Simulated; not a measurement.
# LuBe6: from a guess to a relaxed structure, part 2 of 3

Aim: relax a trial structure of LuBe6 and see where it ends.

DFT PBE, scalar-relativistic, plane waves, PAW.

## 3. A loose first relaxation

The input, input.yaml:

```yaml
crystal:
  lattice:
    - [4.07732158, 0.0, 0.0]
    - [0.0, 4.07732158, 0.0]
    - [0.0, 0.0, 4.07732158]
  atoms:
    - { symbol: Lu, position: [0.5, 0.5, 0.5] }
    - { symbol: Be, position: [0.0, 0.0, 0.29300001] }
    - { symbol: Be, position: [0.0, 0.0, 0.70699999] }
    - { symbol: Be, position: [0.29300001, 0.0, 0.0] }
    - { symbol: Be, position: [0.70699999, 0.0, 0.0] }
    - { symbol: Be, position: [0.0, 0.29300001, 0.0] }
    - { symbol: Be, position: [0.0, 0.70699999, 0.0] }
basis:
  ecutwfc: 420
kpoints:
  mp_grid: { grid: [4, 4, 4] }
hamiltonian:
  xc: pbe
scf:
  occupations: { method: gaussian, width: 0.1 }
  lower_state_search: "off"
output:
  forces: true
  stress: true
  eigenvalues: true
relax:
  adjacent_minimum: "off"
  f_tol: 0.04
  max_steps: 70
  cell: { stress_tol: 0.4 }
```

Started as:

```sh
$ dft run input.yaml --threads 1 --pin off --max-ram 2048MiB --backend cpu --events-out ev --progress --plain --runs-dir out
```

Standard output:

```text
Warning: RAYON_NUM_THREADS=1 ignored (pool sized by the plan → 1); use --threads N
Engine: dft, aarch64-unknown-linux-gnu
Pseudopotentials: kind: paw
Pseudopotential: Lu, paw, valence charge 25, recommended cutoff 420 eV (normal), Lu.paw
Pseudopotential: Be, paw, valence charge 2, recommended cutoff 420 eV (normal), Be.paw
Functional definition: PBE
  parameter kappa = 0.804
  parameter beta = 0.06672455060314922
  exchange = pbe_x(kappa = kappa, mu = beta*pi^2/3)
  correlation = pbe_c(beta = beta)
Crystal: 7 atoms, lattice volume = 67.784 Å³
Basis set: ecut = 420 eV, 1357 PW (Γ), exchange–correlation on 60×60×60 points (8 copies of the dense FFT grid, shifted against one another)
Bands: 26, of which v1, the nominal top of the filled ones, is band 19 counted from 1 (18 counted from 0)
Symmetry: 48 space group operations
Space group: Pm-3m (ITA 221), of the structure as read, at distance tolerance 4.1e-5 Å
k-points: 10 of 64
Non-local potential: Lu, projectors of the file, l = 0: 3, l = 1: 2, l = 2: 2, l = 3: 3
Non-local potential: Be, projectors of the file, l = 0: 2, l = 1: 2, l = 2: 1
PAW form: soft (Blöchl's): semilocal exchange-correlation on the pseudo side does not see the compensation charge
PAW one-centre angular grid: Lu, 590 points (default); XC on 64 Gauss nodes
PAW one-centre angular grid: Be, 110 points (default); XC on 64 Gauss nodes
Initial density: superposition of atomic densities (neutral atoms: chi_scale 0, normalization atom), corrected by the library's trained network
Initial wavefunctions: pseudopotential atomic-orbital guess
Functional: x = pbe(κ = 0.804, μ = 0.2195149727645171), c = pbe(β = 0.06672455060314922)
SCF iter   1: F=—  HF=-15277.974724 eV  |F-HF|=—  |Δ(HF+E_count)|=         —  Δρ=1.08e-2  dr2=9.40e-2  ethr=1.77e-3  ⟨swp⟩=7.6  Hψ=1557  notcnv=0
preconditioner: auto → Kerker (q_TF=auto, 2.466 Å⁻¹)  [metal: Δε(μ)=0.090 eV  Ē_g=11.608 eV  σ=0.100 eV  W_gap=0.47  n_scr=18 (ndim 8)  ℏωp=26.7 eV  f_vac=0.000  D(μ)=3.44/eV (n_scr^D=26)]
SCF iter   2: F=—  HF=-15277.965217 eV  |F-HF|=—  |Δ(HF+E_count)|=   9.51e-3  Δρ=6.50e-3  dr2=3.32e-2  ethr=2.54e-4  ⟨swp⟩=1.9  Hψ=395  notcnv=0  defer=1
SCF iter   3: F=—  HF=-15277.963821 eV  |F-HF|=—  |Δ(HF+E_count)|=   1.40e-3  Δρ=2.88e-3  dr2=4.35e-3  ethr=8.98e-5  ⟨swp⟩=2.2  Hψ=428  notcnv=0  defer=1
SCF iter   4: F=—  HF=-15277.956981 eV  |F-HF|=—  |Δ(HF+E_count)|=   6.84e-3  Δρ=4.85e-4  dr2=1.82e-4  ethr=1.18e-5  ⟨swp⟩=2.1  Hψ=493  notcnv=0  defer=7
SCF iter   5: F=—  HF=-15277.956950 eV  |F-HF|=—  |Δ(HF+E_count)|=   3.16e-5  Δρ=1.94e-4  dr2=1.42e-5  ethr=4.93e-7  ⟨swp⟩=2.0  Hψ=428  notcnv=0  defer=8
SCF iter   6: F=—  HF=-15277.956801 eV  |F-HF|=—  |Δ(HF+E_count)|=   1.48e-4  Δρ=2.62e-5  dr2=6.22e-7  ethr=3.85e-8  ⟨swp⟩=2.3  Hψ=457  notcnv=0  defer=8
SCF iter   7: F=-15277.956801 eV  HF=-15277.956801 eV  |F-HF|=2.65e-8  |Δ(HF+E_count)|=   7.58e-8  Δρ=7.17e-6  dr2=3.39e-8  ethr=2.70e-10  ⟨swp⟩=11.2  Hψ=1609  notcnv=0
SCF 1 converged in 7 iterations: F = -15277.956801 eV  dr2 = 3.39e-8
relax step   1: F+E_penalty+E_count = -15277.95680134 eV  Δ(F+E_penalty+E_count) = +0.000e0 eV  max|allowed force component| = 5.410e0 eV/Å  Δτ_max = 0.0000 Å  P = +53.617 GPa  Ω = 67.784 Å³  (7 SCF iters, dr2 threshold 1.00e-7 eV, accepted)
Crystal: 7 atoms, lattice volume = 78.192 Å³
Basis set: ecut = 420 eV, 1551 PW (Γ), exchange–correlation on 60×60×60 points (8 copies of the dense FFT grid, shifted against one another)
Initial density: handed on by an earlier stage of this run
Initial wavefunctions: those handed on with the density
SCF iter   1: F=—  HF=-15281.166517 eV  |F-HF|=—  |Δ(HF+E_count)|=         —  Δρ=2.30e-2  dr2=1.37e0  ethr=3.10e-3  ⟨swp⟩=11.0  Hψ=1737  notcnv=0
preconditioner: auto → Kerker (q_TF=auto, 2.408 Å⁻¹)  [metal: Δε(μ)=0.034 eV  Ē_g=7.726 eV  σ=0.100 eV  W_gap=0.19  n_scr=18 (ndim 8)  ℏωp=22.6 eV  f_vac=0.000  D(μ)=4.09/eV (n_scr^D=32)]
SCF iter   2: F=—  HF=-15280.900570 eV  |F-HF|=—  |Δ(HF+E_count)|=   2.66e-1  Δρ=1.30e-2  dr2=4.46e-1  ethr=3.10e-3  ⟨swp⟩=3.3  Hψ=594  notcnv=0  defer=13
SCF iter   3: F=—  HF=-15280.849868 eV  |F-HF|=—  |Δ(HF+E_count)|=   5.07e-2  Δρ=6.95e-3  dr2=3.57e-2  ethr=1.21e-3  ⟨swp⟩=3.8  Hψ=672  notcnv=0  defer=17
SCF iter   4: F=—  HF=-15280.772738 eV  |F-HF|=—  |Δ(HF+E_count)|=   7.71e-2  Δρ=2.26e-3  dr2=3.11e-3  ethr=9.66e-5  ⟨swp⟩=3.0  Hψ=738  notcnv=0  defer=17
SCF iter   5: F=—  HF=-15280.773271 eV  |F-HF|=—  |Δ(HF+E_count)|=   5.34e-4  Δρ=7.17e-4  dr2=5.83e-4  ethr=8.40e-6  ⟨swp⟩=2.3  Hψ=521  notcnv=0  defer=17
SCF iter   6: F=—  HF=-15280.773039 eV  |F-HF|=—  |Δ(HF+E_count)|=   2.32e-4  Δρ=2.35e-4  dr2=3.93e-5  ethr=1.58e-6  ⟨swp⟩=3.1  Hψ=526  notcnv=0  defer=17
SCF iter   7: F=—  HF=-15280.773334 eV  |F-HF|=—  |Δ(HF+E_count)|=   2.95e-4  Δρ=9.86e-5  dr2=8.27e-6  ethr=1.06e-7  ⟨swp⟩=3.1  Hψ=467  notcnv=0  defer=17
SCF iter   8: F=—  HF=-15280.773335 eV  |F-HF|=—  |Δ(HF+E_count)|=   7.79e-7  Δρ=2.09e-5  dr2=2.51e-7  ethr=1.89e-9  ⟨swp⟩=13.3  Hψ=2019  notcnv=0
SCF iter   9: F=-15280.773335 eV  HF=-15280.773335 eV  |F-HF|=1.32e-8  |Δ(HF+E_count)|=   1.56e-7  Δρ=6.75e-6  dr2=3.20e-8  ethr=6.79e-10  ⟨swp⟩=5.0  Hψ=982  notcnv=0
SCF 2 converged in 9 iterations: F = -15280.773335 eV  dr2 = 3.20e-8
relax step   2: F+E_penalty+E_count = -15280.77333459 eV  Δ(F+E_penalty+E_count) = -2.817e0 eV  max|allowed force component| = 3.385e0 eV/Å  Δτ_max = 0.0093 Å  P = +27.837 GPa  Ω = 78.192 Å³  energy of the carried Pulay correction = -2.810e-3 eV  (9 SCF iters, dr2 threshold 7.00e-7 eV, accepted)
Crystal: 7 atoms, lattice volume = 89.632 Å³
Basis set: ecut = 420 eV, 1743 PW (Γ), exchange–correlation on 60×60×60 points (8 copies of the dense FFT grid, shifted against one another)
SCF iter   1: F=—  HF=-15282.930722 eV  |F-HF|=—  |Δ(HF+E_count)|=         —  Δρ=2.25e-2  dr2=1.56e0  ethr=3.10e-3  ⟨swp⟩=8.9  Hψ=1648  notcnv=0
preconditioner: auto → Resta (q_TF=auto, 2.354 Å⁻¹)  ε∞=9.2  [insulator: Δε(μ)=0.118 eV  Ē_g=7.360 eV  σ=0.100 eV  W_gap=0.59  n_scr=18 (ndim 8)  ℏωp=21.1 eV  f_vac=0.000  D(μ)=3.08/eV (n_scr^D=26)  ε∞_Penn≈9.2]
SCF iter   2: F=—  HF=-15282.574146 eV  |F-HF|=—  |Δ(HF+E_count)|=   3.57e-1  Δρ=1.13e-2  dr2=3.72e-1  ethr=3.10e-3  ⟨swp⟩=3.2  Hψ=519  notcnv=0  defer=18
SCF iter   3: F=—  HF=-15282.532425 eV  |F-HF|=—  |Δ(HF+E_count)|=   4.17e-2  Δρ=6.31e-3  dr2=2.31e-2  ethr=1.01e-3  ⟨swp⟩=4.1  Hψ=734  notcnv=0  defer=21
SCF iter   4: F=—  HF=-15282.464472 eV  |F-HF|=—  |Δ(HF+E_count)|=   6.80e-2  Δρ=1.34e-3  dr2=2.57e-3  ethr=6.24e-5  ⟨swp⟩=3.1  Hψ=672  notcnv=0  defer=21
SCF iter   5: F=—  HF=-15282.464308 eV  |F-HF|=—  |Δ(HF+E_count)|=   1.64e-4  Δρ=8.19e-4  dr2=1.64e-3  ethr=6.94e-6  ⟨swp⟩=3.1  Hψ=647  notcnv=0  defer=19
SCF iter   6: F=—  HF=-15282.463732 eV  |F-HF|=—  |Δ(HF+E_count)|=   5.76e-4  Δρ=2.58e-4  dr2=1.46e-4  ethr=4.43e-6  ⟨swp⟩=3.2  Hψ=537  notcnv=0  defer=19
SCF iter   7: F=—  HF=-15282.464610 eV  |F-HF|=—  |Δ(HF+E_count)|=   8.78e-4  Δρ=9.90e-5  dr2=2.29e-5  ethr=3.95e-7  ⟨swp⟩=3.6  Hψ=580  notcnv=0  defer=19
SCF iter   8: F=—  HF=-15282.464602 eV  |F-HF|=—  |Δ(HF+E_count)|=   7.94e-6  Δρ=1.50e-5  dr2=2.76e-7  ethr=1.89e-9  ⟨swp⟩=11.8  Hψ=2085  notcnv=0
SCF iter   9: F=-15282.464602 eV  HF=-15282.464602 eV  |F-HF|=1.45e-8  |Δ(HF+E_count)|=   6.39e-8  Δρ=3.00e-6  dr2=1.12e-8  ethr=7.46e-10  ⟨swp⟩=5.1  Hψ=920  notcnv=0
SCF 3 converged in 9 iterations: F = -15282.464602 eV  dr2 = 1.12e-8
relax step   3: F+E_penalty+E_count = -15282.46460240 eV  Δ(F+E_penalty+E_count) = -1.691e0 eV  max|allowed force component| = 5.686e-1 eV/Å  Δτ_max = 0.0327 Å  P = +10.287 GPa  Ω = 89.632 Å³  energy of the carried Pulay correction = -5.473e-3 eV  (9 SCF iters, dr2 threshold 7.00e-7 eV, accepted)
Crystal: 7 atoms, lattice volume = 98.842 Å³
Basis set: ecut = 420 eV, 1935 PW (Γ), exchange–correlation on 60×60×60 points (8 copies of the dense FFT grid, shifted against one another)
iter 1 solved again at ethr=9.80e-4 eV; its pass at ethr=3.10e-3 eV (dr2=3.62e-1 eV) is discarded
SCF iter   1: F=—  HF=-15282.913113 eV  |F-HF|=—  |Δ(HF+E_count)|=         —  Δρ=9.35e-3  dr2=3.64e-1  ethr=9.80e-4  ⟨swp⟩=1.3  Hψ=1838  notcnv=0
preconditioner: auto → Resta (q_TF=auto, 2.316 Å⁻¹)  ε∞=9.1  [insulator: Δε(μ)=0.098 eV  Ē_g=7.085 eV  σ=0.100 eV  W_gap=0.51  n_scr=18 (ndim 8)  ℏωp=20.1 eV  f_vac=0.000  D(μ)=3.39/eV (n_scr^D=26)  ε∞_Penn≈9.1]
SCF iter   2: F=—  HF=-15282.837748 eV  |F-HF|=—  |Δ(HF+E_count)|=   7.54e-2  Δρ=4.15e-3  dr2=6.60e-2  ethr=9.80e-4  ⟨swp⟩=2.8  Hψ=441  notcnv=0
preconditioner: auto → Kerker (q_TF=auto, 2.316 Å⁻¹)  [metal: Δε(μ)=0.073 eV  Ē_g=6.998 eV  σ=0.100 eV  W_gap=0.39  n_scr=18 (ndim 8)  ℏωp=20.1 eV  f_vac=0.000  D(μ)=4.04/eV (n_scr^D=32)]
SCF iter   3: F=—  HF=-15282.829877 eV  |F-HF|=—  |Δ(HF+E_count)|=   7.87e-3  Δρ=1.78e-3  dr2=1.65e-3  ethr=1.78e-4  ⟨swp⟩=2.7  Hψ=572  notcnv=0
SCF iter   4: F=—  HF=-15282.822456 eV  |F-HF|=—  |Δ(HF+E_count)|=   7.42e-3  Δρ=8.15e-4  dr2=1.26e-3  ethr=4.47e-6  ⟨swp⟩=3.0  Hψ=556  notcnv=0
SCF iter   5: F=—  HF=-15282.822403 eV  |F-HF|=—  |Δ(HF+E_count)|=   5.31e-5  Δρ=5.57e-4  dr2=1.11e-3  ethr=3.40e-6  ⟨swp⟩=2.8  Hψ=562  notcnv=0
SCF iter   6: F=—  HF=-15282.822137 eV  |F-HF|=—  |Δ(HF+E_count)|=   2.66e-4  Δρ=2.17e-4  dr2=1.48e-4  ethr=3.01e-6  ⟨swp⟩=2.2  Hψ=394  notcnv=0  defer=1
SCF iter   7: F=—  HF=-15282.823608 eV  |F-HF|=—  |Δ(HF+E_count)|=   1.47e-3  Δρ=1.14e-4  dr2=1.19e-5  ethr=4.00e-7  ⟨swp⟩=3.3  Hψ=548  notcnv=0  defer=1
SCF iter   8: F=—  HF=-15282.823610 eV  |F-HF|=—  |Δ(HF+E_count)|=   2.02e-6  Δρ=4.59e-5  dr2=7.14e-6  ethr=3.21e-8  ⟨swp⟩=3.0  Hψ=527  notcnv=0  defer=1
SCF iter   9: F=-15282.823606 eV  HF=-15282.823606 eV  |F-HF|=1.17e-7  |Δ(HF+E_count)|=   3.28e-6  Δρ=1.43e-5  dr2=1.95e-7  ethr=1.89e-9  ⟨swp⟩=10.4  Hψ=1811  notcnv=0
SCF 4 converged in 9 iterations: F = -15282.823606 eV  dr2 = 1.95e-7
relax step   4: F+E_penalty+E_count = -15282.82360622 eV  Δ(F+E_penalty+E_count) = -3.590e-1 eV  max|allowed force component| = 1.553e-1 eV/Å  Δτ_max = 0.0028 Å  P = +2.550 GPa  Ω = 98.842 Å³  energy of the carried Pulay correction = -7.357e-3 eV  (9 SCF iters, dr2 threshold 7.00e-7 eV, accepted)
Crystal: 7 atoms, lattice volume = 103.189 Å³
Basis set: ecut = 420 eV, 2007 PW (Γ), exchange–correlation on 60×60×60 points (8 copies of the dense FFT grid, shifted against one another)
iter 1 solved again at ethr=1.90e-4 eV; its pass at ethr=3.10e-3 eV (dr2=7.03e-2 eV) is discarded
SCF iter   1: F=—  HF=-15282.868946 eV  |F-HF|=—  |Δ(HF+E_count)|=         —  Δρ=3.95e-3  dr2=7.13e-2  ethr=1.90e-4  ⟨swp⟩=1.7  Hψ=1727  notcnv=0
preconditioner: auto → Kerker (q_TF=auto, 2.300 Å⁻¹)  [metal: Δε(μ)=0.048 eV  Ē_g=6.962 eV  σ=0.100 eV  W_gap=0.26  n_scr=18 (ndim 8)  ℏωp=19.7 eV  f_vac=0.000  D(μ)=4.44/eV (n_scr^D=32)]
SCF iter   2: F=—  HF=-15282.856649 eV  |F-HF|=—  |Δ(HF+E_count)|=   1.23e-2  Δρ=2.28e-3  dr2=2.31e-2  ethr=1.90e-4  ⟨swp⟩=1.4  Hψ=265  notcnv=0
SCF iter   3: F=—  HF=-15282.854120 eV  |F-HF|=—  |Δ(HF+E_count)|=   2.53e-3  Δρ=7.10e-4  dr2=3.64e-4  ethr=6.25e-5  ⟨swp⟩=2.0  Hψ=412  notcnv=0
SCF iter   4: F=—  HF=-15282.852516 eV  |F-HF|=—  |Δ(HF+E_count)|=   1.60e-3  Δρ=3.49e-4  dr2=2.54e-4  ethr=9.84e-7  ⟨swp⟩=3.0  Hψ=606  notcnv=0
SCF iter   5: F=—  HF=-15282.854174 eV  |F-HF|=—  |Δ(HF+E_count)|=   1.66e-3  Δρ=2.05e-4  dr2=1.60e-4  ethr=6.87e-7  ⟨swp⟩=2.7  Hψ=480  notcnv=0
SCF iter   6: F=—  HF=-15282.854143 eV  |F-HF|=—  |Δ(HF+E_count)|=   3.18e-5  Δρ=6.62e-5  dr2=1.63e-5  ethr=4.32e-7  ⟨swp⟩=2.2  Hψ=345  notcnv=0
SCF iter   7: F=-15282.854140 eV  HF=-15282.854140 eV  |F-HF|=1.15e-7  |Δ(HF+E_count)|=   2.64e-6  Δρ=2.28e-5  dr2=4.84e-7  ethr=1.89e-9  ⟨swp⟩=8.8  Hψ=1893  notcnv=0
SCF 5 converged in 7 iterations: F = -15282.854140 eV  dr2 = 4.84e-7
relax step   5: F+E_penalty+E_count = -15282.85413985 eV  Δ(F+E_penalty+E_count) = -3.053e-2 eV  max|allowed force component| = 8.475e-3 eV/Å  Δτ_max = 0.0017 Å  P = -0.222 GPa  Ω = 103.189 Å³  energy of the carried Pulay correction = -8.178e-3 eV  (7 SCF iters, dr2 threshold 7.00e-7 eV, accepted)
Basis set: ecut = 420 eV, 2007 PW (Γ), exchange–correlation on 64×64×64 points (8 copies of the dense FFT grid, shifted against one another)
Initial wavefunctions: pseudopotential atomic-orbital guess (no wavefunctions were taken with the density)
iter 1 solved again at ethr=7.80e-7 eV; its pass at ethr=3.10e-3 eV (dr2=2.89e-4 eV) is discarded
SCF iter   1: F=—  HF=-15282.888208 eV  |F-HF|=—  |Δ(HF+E_count)|=         —  Δρ=6.73e-4  dr2=6.60e-5  ethr=7.80e-7  ⟨swp⟩=3.0  Hψ=2244  notcnv=0
preconditioner: auto → Kerker (q_TF=auto, 2.300 Å⁻¹)  [metal: Δε(μ)=0.076 eV  Ē_g=6.940 eV  σ=0.100 eV  W_gap=0.40  n_scr=18 (ndim 8)  ℏωp=19.7 eV  f_vac=0.000  D(μ)=4.45/eV (n_scr^D=32)]
SCF iter   2: F=—  HF=-15282.888861 eV  |F-HF|=—  |Δ(HF+E_count)|=   6.54e-4  Δρ=4.70e-4  dr2=6.97e-5  ethr=1.78e-7  ⟨swp⟩=3.0  Hψ=497  notcnv=0
SCF iter   3: F=—  HF=-15282.889310 eV  |F-HF|=—  |Δ(HF+E_count)|=   4.49e-4  Δρ=2.14e-4  dr2=7.02e-6  ethr=1.78e-7  ⟨swp⟩=2.6  Hψ=485  notcnv=0
SCF iter   4: F=—  HF=-15282.889371 eV  |F-HF|=—  |Δ(HF+E_count)|=   6.09e-5  Δρ=2.49e-5  dr2=6.00e-7  ethr=1.90e-8  ⟨swp⟩=2.2  Hψ=469  notcnv=0
SCF iter   5: F=—  HF=-15282.889371 eV  |F-HF|=—  |Δ(HF+E_count)|=   1.20e-7  Δρ=6.80e-6  dr2=5.36e-8  ethr=1.62e-9  ⟨swp⟩=2.7  Hψ=465  notcnv=0
SCF iter   6: F=-15282.889371 eV  HF=-15282.889371 eV  |F-HF|=4.15e-9  |Δ(HF+E_count)|=   4.21e-8  Δρ=2.32e-6  dr2=4.14e-9  ethr=1.21e-11  ⟨swp⟩=5.7  Hψ=1587  notcnv=0
SCF 6 converged in 6 iterations: F = -15282.889371 eV  dr2 = 4.14e-9
relax step   6: F+E_penalty+E_count = -15282.88937123 eV  Δ(F+E_penalty+E_count) = -3.523e-2 eV  max|allowed force component| = 1.410e-2 eV/Å  Δτ_max = 0.0000 Å  P = +0.155 GPa  Ω = 103.189 Å³  stress off target by 1.55e-1 GPa  SCF on the basis re-selected at this cell (its energy is not comparable with the rows above)  (6 SCF iters)
basis re-selected at this cell: Δ(F+E_penalty+E_count) = -3.523e-2 eV, ΔP = +0.378 GPa vs the last step (what re-selecting the basis moved, of the pressure what is left beyond the Pulay correction that the steps carried, after the strain that the cell walked since its last selection, with what the two solves' SCF thresholds leave and, on support functions, any second-order correction that the steps lacked; it is no measure of the basis error at this ecutwfc). The dense FFT grid was sized anew with the basis: this SCF ran on 32×32×32 points, the steps before it on 30×30×30, so part of this shift can come from that change (see relax.cell in the input reference). This SCF's stress stands 1.55e-1 GPa from its target on what of the cell is left free (relax.cell.stress_tol is 4.00e-1 GPa) and its largest allowed force component is 1.41e-2 eV/Å (relax.f_tol is 4.00e-2 eV/Å): within both
SCF converged after 6 iterations
Free energy (F): -15282.889371 eV
Harris-Foulkes:  -15282.889371 eV  (|F-HF|=4.15e-9)
Internal energy: -15282.867152 eV  (E = F + TS)
E sigma→0 (E₀):  -15282.878262 eV
Entropy (-TS):   -0.022219 eV (-3.174 meV/atom)
Fermi energy:    6.435017 eV
--- Per-component energies (eV) ---
  E_band       = -178.190719
  E_kinetic    = 526.539300
  E_local      = -8527.055941  (includes V_loc(G=0)·N_el)
  E_nonlocal   = 608.441809
  E_hartree    = 3618.746918
  E_xc         = -328.395552
  E_vxc        = -371.747438  (∫ρ·V_xc dr)
  E_paw        = -7730.576552  (= ΣΔE_a)
  E_vpaw       = 348.140035  (= ΣTr[D̂ρ^β])
  E_aug_tail   = 0.000030  (compensation charges beyond the density's cutoff)
  E_ewald      = -3450.567163
  E_smearing   = -0.022219  (= −TS)
  E_closure    = -0.000000  (closes the sum)
  Σ components = -15282.889371   (vs F -15282.889371, Δ=0.00e0)
--- Forces (eV/Å), atoms counted from 1 ---
  atom   1  Lu    -0.00000000     0.00000000     0.00000000
  atom   2  Be     0.00000000    -0.00000000    -0.01410156
  atom   3  Be    -0.00000000     0.00000000     0.01410156
  atom   4  Be    -0.01410156    -0.00000000    -0.00000000
  atom   5  Be     0.01410156     0.00000000     0.00000000
  atom   6  Be     0.00000000    -0.01410156     0.00000000
  atom   7  Be    -0.00000000     0.01410156    -0.00000000
  max |Σ_I F_I| component: 2.49e-17 eV/Å
--- Stress (GPa, compression-positive) ---
        0.155466       0.000000       0.000000
        0.000000       0.155466      -0.000000
        0.000000      -0.000000       0.155466
  P = ⅓ Tr σ = 0.1555 GPa (1.555 kbar)
--- Band table (eV; the first three rows and the last of 10) ---
  k-point 0: bands = ["-50.9249", "-21.4844", "-21.4844", "-21.4844", "-2.0140", "0.3733", "0.3733", "0.3733", "0.3769", "0.3769", "0.3769", "0.3850", "2.4386", "3.5801", "3.5801", "3.5801", "4.3665", "4.3665", "7.6471", "7.6471", "7.6471", "9.2970", "9.2970", "10.1387", "10.1387", "10.1387"]
  k-point 1: bands = ["-50.9248", "-21.4879", "-21.4840", "-21.4840", "-1.7849", "0.3719", "0.3747", "0.3747", "0.3749", "0.3783", "0.3783", "0.3841", "1.5002", "3.3479", "3.7347", "3.7347", "4.6619", "5.9774", "6.7886", "6.7886", "7.6381", "7.9691", "9.5424", "9.7121", "9.9965", "9.9965"]
  k-point 2: bands = ["-50.9248", "-21.4915", "-21.4837", "-21.4837", "-1.4674", "0.3730", "0.3754", "0.3754", "0.3755", "0.3805", "0.3805", "0.3832", "0.6952", "3.4775", "3.9348", "3.9348", "5.1772", "6.1569", "6.1569", "6.5204", "7.1153", "8.8155", "8.9242", "9.2759", "9.5648", "9.5648"]
  k-point 9: bands = ["-50.9247", "-21.4901", "-21.4901", "-21.4901", "-0.9370", "0.3757", "0.3757", "0.3757", "0.3807", "0.3807", "0.3807", "0.3938", "2.1911", "2.1911", "2.1911", "4.1137", "4.1137", "4.1137", "7.1848", "8.0624", "8.0624", "8.0624", "9.8076", "9.8076", "10.4415", "10.4415"]
--- Relaxed structure (5 steps of the walk, 5 accepted, 1 SCFs on fresh bases) ---
  F+E_penalty+E_count = -15282.88937123 eV   max|allowed force component| = 1.410e-2 eV/Å   (the final SCF, on the basis selected at the relaxed cell)
  cell:  # Å, volume = 103.1894 Å³
    - [4.690419558151521, 2.5679065925163142e-33, -1.5407439555097887e-33]
    - [5.649394503535891e-33, 4.690419558151521, 0.0]
    - [1.2839532962581573e-33, 0.0, 4.690419558151521]
  atoms:
    - { symbol: Lu, position: [0.5, 0.5, 0.5] }
    - { symbol: Be, position: [-1.8233855330973996e-19, -4.2545662438938835e-19, 0.3044078032323823] }
    - { symbol: Be, position: [-1.8233855330973977e-19, -4.2545662438938825e-19, 0.6955921967676176] }
    - { symbol: Be, position: [0.30440780323238226, -4.2545662438938864e-19, -4.558463832743445e-19] }
    - { symbol: Be, position: [0.6955921967676176, -4.2545662438938864e-19, -4.558463832743445e-19] }
    - { symbol: Be, position: [-1.8233855330974003e-19, 0.3044078032323823, -4.558463832743445e-19] }
    - { symbol: Be, position: [-1.8233855330973876e-19, 0.6955921967676176, -4.558463832743446e-19] }
```

Wall time 14 s (1 thread of Arm Neoverse V1, shared host); peak memory 0.36 GiB.

The steps of the relaxation:

```
step  E - E(step 1) (eV/cell)  largest force component (eV/Å)  pressure (GPa)  volume (Å³)
   1                   0.0000                          5.4103           53.62        67.78
   2                  -2.8165                          3.3855           27.84        78.19
   3                  -4.5078                          0.5686           10.29        89.63
   4                  -4.8668                          0.1553            2.55        98.84
   5                  -4.8973                          0.0085           -0.22       103.19
   6                  -4.9326                          0.0141            0.16       103.19
```

Step 1 is the start. Step 6 repeats the geometry before it on a plane-wave basis chosen anew for that cell, so its energy need not be comparable with the rows above.

|  | before | after | change |
| --- | --- | --- | --- |
| a (Å) | 4.077 | 4.690 | +15.0 % |
| b (Å) | 4.077 | 4.690 | +15.0 % |
| c (Å) | 4.077 | 4.690 | +15.0 % |
| volume (Å³/atom) | 9.68 | 14.74 | +52.2 % |
| shortest distance (Å) | 1.688 | 1.835 | +8.7 % |
| space group (0.01 Å) | Pm-3m | Pm-3m | same |

Forces and stress were held to the start's 48 operations: a distortion of lower symmetry was not tested.

[end of part 2 of 3]
